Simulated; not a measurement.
# Palladium, diamond: r²SCAN0 after r²SCAN

How do the levels and moments change when part of the exchange is made exact, and what does it cost? The geometry was relaxed under r²SCAN beforehand and is kept. Exact exchange is dear, so the k-mesh is coarse, and r²SCAN is run on the same mesh for comparison.

Program: an electronic-structure code. Level of theory: DFT, plane waves (500 eV) with PBE-made PAW files, scalar-relativistic; functionals as named at each step. These are calculated values, not measurements.

## 1. The structure to begin with

Symmetry: Fd-3m, No. 227, cubic system. The conventional cell has a = 5.735 Å, b = 5.735 Å, c = 5.735 Å, α = 90.00°, β = 90.00°, γ = 90.00°. Around Pd (site symmetry -43m) lie 4 Pd at 2.48 Å.

Coordinates:

```cif
data_structure
_symmetry_space_group_name_H-M 'Fd-3m:1'
_symmetry_Int_Tables_number 227
_cell_length_a 5.7347
_cell_length_b 5.7347
_cell_length_c 5.7347
_cell_angle_alpha 90.000
_cell_angle_beta 90.000
_cell_angle_gamma 90.000
_cell_volume 188.60
loop_
_atom_site_label
_atom_site_type_symbol
_atom_site_symmetry_multiplicity
_atom_site_Wyckoff_symbol
_atom_site_fract_x
_atom_site_fract_y
_atom_site_fract_z
_atom_site_occupancy
Pd1 Pd 8 b 0.75000 0.75000 0.75000 1
```

The atoms start with moments of +0.52 ×2 μB.

## 2. r²SCAN, coarse mesh

The run with r²SCAN.

input.yaml reads:

```yaml
crystal:
  lattice:
    - [0.0, 2.8673667614, 2.8673667614]
    - [2.8673667614, 0.0, 2.8673667614]
    - [2.8673667614, 2.8673667614, 0.0]
  atoms:
    - { symbol: Pd, position: [0.125, 0.125, 0.125], spin: 0.52 }
    - { symbol: Pd, position: [0.875, 0.875, 0.875], spin: 0.52 }
hamiltonian:
  xc: r2scan
  pseudopotentials:
    kind: paw
    paw:
      Pd: "pseudopotentials/Pd.paw"
basis:
  ecutwfc: 500
  fft_grid_basis: typed
kpoints:
  mp_grid: { grid: [5, 5, 5], shift: [0, 0, 0] }
magnetization:
  spin_polarized: true
scf:
  occupations: { method: fermi_dirac, width: 0.1 }
```

Started as:

```bash
$ dft run input.yaml --threads 4 --pin off --max-ram 8192MiB --backend cpu --events-out ev --progress --plain --runs-dir out
```

What it wrote:

```text
Warning: RAYON_NUM_THREADS=4 ignored (pool sized by the plan → 4); use --threads N
Engine: dft, aarch64-unknown-linux-gnu
Pseudopotentials: kind: paw
Pseudopotential: Pd, paw, valence charge 18, recommended cutoff 500 eV (meta_gga), <dir>
Functional definition: r2SCAN
  parameter k0 = 0.174
  parameter k1 = 0.065
  parameter a1 = 4.9479
  exchange = r2scan_x(k0 = k0, k1 = k1, a1 = a1)
  correlation = r2scan_c
Crystal: 2 atoms, lattice volume = 47.150 Å³
Basis set: ecut = 500 eV, 1243 PW (Γ), exchange–correlation on 120×120×120 points (64 copies of the dense FFT grid, shifted against one another)
Bands: 23, of which v1, the nominal top of the filled ones, is band 18 counted from 1 (17 counted from 0)
Symmetry: 48 space group operations
Space group: Fd-3m (ITA 227), of the structure as read, at distance tolerance 3.6e-5 Å
Magnetic group: BNS 227.128 (UNI 1630), of the structure as read, at distance tolerance 3.6e-5 Å
k-points: 10 of 125
Non-local potential: Pd, projectors of the file, l = 0: 2, l = 1: 2, l = 2: 2, l = 3: 1
PAW form: soft (Blöchl's): semilocal exchange-correlation on the pseudo side does not see the compensation charge
PAW frozen core: Pd, regenerated for the run's functional (the file was generated under x = pbe(κ = 0.804, μ = 0.2195149727645171), c = pbe(β = 0.06672455060314922))
PAW one-centre angular grid: Pd, 590 points (default); XC on 160 Gauss nodes
Initial density: superposition of atomic densities (chi_scale 0.1, normalization cell)
Starting moments: Σ|m| = 1.04 μB on 2 of 2 sites
Initial wavefunctions: pseudopotential atomic-orbital guess
Functional: x = r2scan, c = r2scan; τ floored in thin density (d = 2e-4 eV/Å³)
SCF iter   1: F=—  HF=-13970.570114 eV  |F-HF|=—  |Δ(HF+E_count)|=         —  Δρ=5.88e-2 (↑5.40e-2 ↓5.88e-2)  dr2=7.46e0  dr2_τ=3.99e-2  dr2_m=7.97e-3  M=1.134 μB ∫|m|=1.140 μB  β_m=1.00  ethr=3.10e-3  ⟨swp⟩=5.0  Hψ=1883  notcnv=0
preconditioner: auto → none  [metal: Δε(μ)=0.085 eV  Ē_g=7.469 eV  σ=0.100 eV  W_gap=0.21  n_scr=14 (ndim 8)  ℏωp=24.2 eV  f_vac=0.214  D(μ)=4.06/eV (n_scr^D=58)  sad-step TF]
SCF iter   2: F=—  HF=-13969.414208 eV  |F-HF|=—  |Δ(HF+E_count)|=    1.16e0  Δρ=2.77e-2 (↑2.47e-2 ↓2.77e-2)  dr2=1.75e0  dr2_τ=1.96e-2  dr2_m=1.34e-3  M=1.152 μB ∫|m|=1.182 μB  β_m=1.00  ethr=3.10e-3  ⟨swp⟩=2.3  Hψ=925  notcnv=0  κ⁻¹=1.0e0(r=1)
spin-set hold released at iteration 2 (site moments show no strong build): the magnetisation degrees of freedom join the quasi-Newton model from the next iteration; the mixer history was kept
SCF iter   3: F=—  HF=-13969.148698 eV  |F-HF|=—  |Δ(HF+E_count)|=   2.66e-1  Δρ=9.85e-3 (↑9.31e-3 ↓9.85e-3)  dr2=8.19e-2  dr2_τ=8.41e-3  dr2_m=8.10e-3  M=0.936 μB ∫|m|=1.029 μB  β_m=1.03  ethr=3.10e-3  ⟨swp⟩=2.5  Hψ=785  notcnv=0  κ⁻¹=1.4e-2(r=2)
SCF iter   4: F=—  HF=-13969.177179 eV  |F-HF|=—  |Δ(HF+E_count)|=   2.85e-2  Δρ=4.70e-3 (↑4.70e-3 ↓4.33e-3)  dr2=1.63e-2  dr2_τ=5.47e-4  dr2_m=1.64e-3  M=0.882 μB ∫|m|=0.978 μB  β_m=1.20  ethr=2.28e-4  ⟨swp⟩=2.1  Hψ=662  notcnv=0  κ⁻¹=8.2e-3(r=3)
SCF iter   5: F=—  HF=-13969.185962 eV  |F-HF|=—  |Δ(HF+E_count)|=   8.78e-3  Δρ=2.14e-3 (↑2.14e-3 ↓1.96e-3)  dr2=2.78e-3  dr2_τ=1.57e-4  dr2_m=3.58e-4  M=0.885 μB ∫|m|=0.975 μB  β_m=1.20  ethr=4.53e-5  ⟨swp⟩=2.0  Hψ=651  notcnv=0  κ⁻¹=9.9e-4(r=4)
SCF iter   6: F=—  HF=-13969.189818 eV  |F-HF|=—  |Δ(HF+E_count)|=   3.86e-3  Δρ=5.80e-4 (↑5.42e-4 ↓5.80e-4)  dr2=2.25e-4  dr2_τ=9.94e-6  dr2_m=2.78e-6  M=0.890 μB ∫|m|=0.978 μB  β_m=1.20  ethr=7.72e-6  ⟨swp⟩=2.1  Hψ=780  notcnv=0  κ⁻¹=1.6e-5(r=5)
SCF iter   7: F=—  HF=-13969.190117 eV  |F-HF|=—  |Δ(HF+E_count)|=   2.99e-4  Δρ=2.84e-4 (↑2.84e-4 ↓2.57e-4)  dr2=4.70e-5  dr2_τ=2.16e-6  dr2_m=1.06e-6  M=0.891 μB ∫|m|=0.980 μB  β_m=1.20  ethr=6.25e-7  ⟨swp⟩=2.2  Hψ=652  notcnv=0  κ⁻¹=8.1e-6(r=6)
SCF iter   8: F=—  HF=-13969.190225 eV  |F-HF|=—  |Δ(HF+E_count)|=   1.08e-4  Δρ=6.98e-5 (↑6.98e-5 ↓4.17e-5)  dr2=8.15e-7  dr2_τ=7.31e-8  dr2_m=9.23e-7  M=0.891 μB ∫|m|=0.980 μB  β_m=1.20  ethr=1.31e-7  ⟨swp⟩=2.1  Hψ=797  notcnv=0  κ⁻¹=9.1e-7(r=7)
SCF iter   9: F=—  HF=-13969.190227 eV  |F-HF|=—  |Δ(HF+E_count)|=   2.06e-6  Δρ=2.02e-5 (↑2.02e-5 ↓1.78e-5)  dr2=1.28e-7  dr2_τ=8.03e-9  dr2_m=3.04e-8  M=0.890 μB ∫|m|=0.979 μB  β_m=1.20  ethr=2.78e-10  ⟨swp⟩=3.0  Hψ=1272  notcnv=0  κ⁻¹=6.3e-8(r=8)
SCF iter  10: F=—  HF=-13969.190228 eV  |F-HF|=—  |Δ(HF+E_count)|=   6.26e-7  Δρ=1.16e-5 (↑9.97e-6 ↓1.16e-5)  dr2=5.13e-8  dr2_τ=2.25e-9  dr2_m=3.64e-9  M=0.890 μB ∫|m|=0.979 μB  β_m=1.20  ethr=2.78e-10  ⟨swp⟩=2.0  Hψ=907  notcnv=0  κ⁻¹=1.4e-8(r=8)
SCF iter  11: F=—  HF=-13969.190228 eV  |F-HF|=—  |Δ(HF+E_count)|=   4.04e-7  Δρ=4.17e-6 (↑3.54e-6 ↓4.17e-6)  dr2=1.20e-8  dr2_τ=4.16e-10  dr2_m=8.97e-10  M=0.890 μB ∫|m|=0.979 μB  β_m=1.20  ethr=1.43e-10  ⟨swp⟩=2.1  Hψ=911  notcnv=0  κ⁻¹=1.8e-7(r=8)
SCF iter  12: F=-13969.190228 eV  HF=-13969.190228 eV  |F-HF|=2.16e-10  |Δ(HF+E_count)|=   3.86e-8  Δρ=6.99e-7 (↑5.27e-7 ↓6.99e-7)  dr2=1.20e-10  dr2_τ=1.06e-11  dr2_m=7.58e-11  M=0.890 μB ∫|m|=0.979 μB  ethr=3.32e-11  ⟨swp⟩=2.5  Hψ=925  notcnv=0
SCF 1 converged in 12 iterations: F = -13969.190228 eV  dr2 = 1.20e-10
this state was not tested for a lower state beside it, because the mixer in use, unlike msr1, does not test its closes by its own steps (another_mixer; see scf.mixing.algorithm and scf.lower_state_search)
SCF converged after 12 iterations
Magnetization: 0.8903 μB (18.4451 up, 17.5549 down)
Absolute magnetization: 0.9792 μB (∫|ρ↑−ρ↓|, with the PAW one-centre terms)
Spin contamination: 0.0066 ħ² per cell (⟨S²⟩ above its minimum at these occupations)
Per-site moments (μB) at R_I (Å): [(0.45087424004313204, 1.0243251386525491), (0.45087424004313215, 1.0243251386525491)]
Free energy (F): -13969.190228 eV
Harris-Foulkes:  -13969.190228 eV  (|F-HF|=2.16e-10)
Internal energy: -13969.081051 eV  (E = F + TS)
E sigma→0 (E₀):  -13969.135640 eV
Entropy (-TS):   -0.109177 eV (-54.589 meV/atom)
Fermi energy:    10.590345 eV
--- Per-component energies (eV) ---
  E_band       = -630.927476
  E_kinetic    = 1031.422746
  E_local      = -5407.444737  (includes V_loc(G=0)·N_el)
  E_nonlocal   = 437.418006
  E_hartree    = 2216.661154
  E_xc         = -317.681086
  E_vxc        = -461.215294  (∫ρ·V_xc dr)
  E_paw        = -7546.130516  (= ΣΔE_a)
  E_vpaw       = -698.794206  (= ΣTr[D̂ρ^β])
  E_aug_tail   = 0.000226  (compensation charges beyond the density's cutoff)
  E_vtau       = 34.362939  (kinetic-family band-sum trace: ∫τ·v_τ [+ j·A + Jᵃ·Aᵃ] dr)
  E_ewald      = -4382.422671
  E_core_change = -0.904173  (= ΣΔE_core)
  E_smearing   = -0.109177  (= −TS)
  E_closure    = -0.000000  (closes the sum)
  Σ components = -13969.190228   (vs F -13969.190228, Δ=0.00e0)
```

It took 1.6 s on 4 threads of Arm Neoverse V1, shared host; peak memory 0.37 GiB.

[end of part 1 of 2]
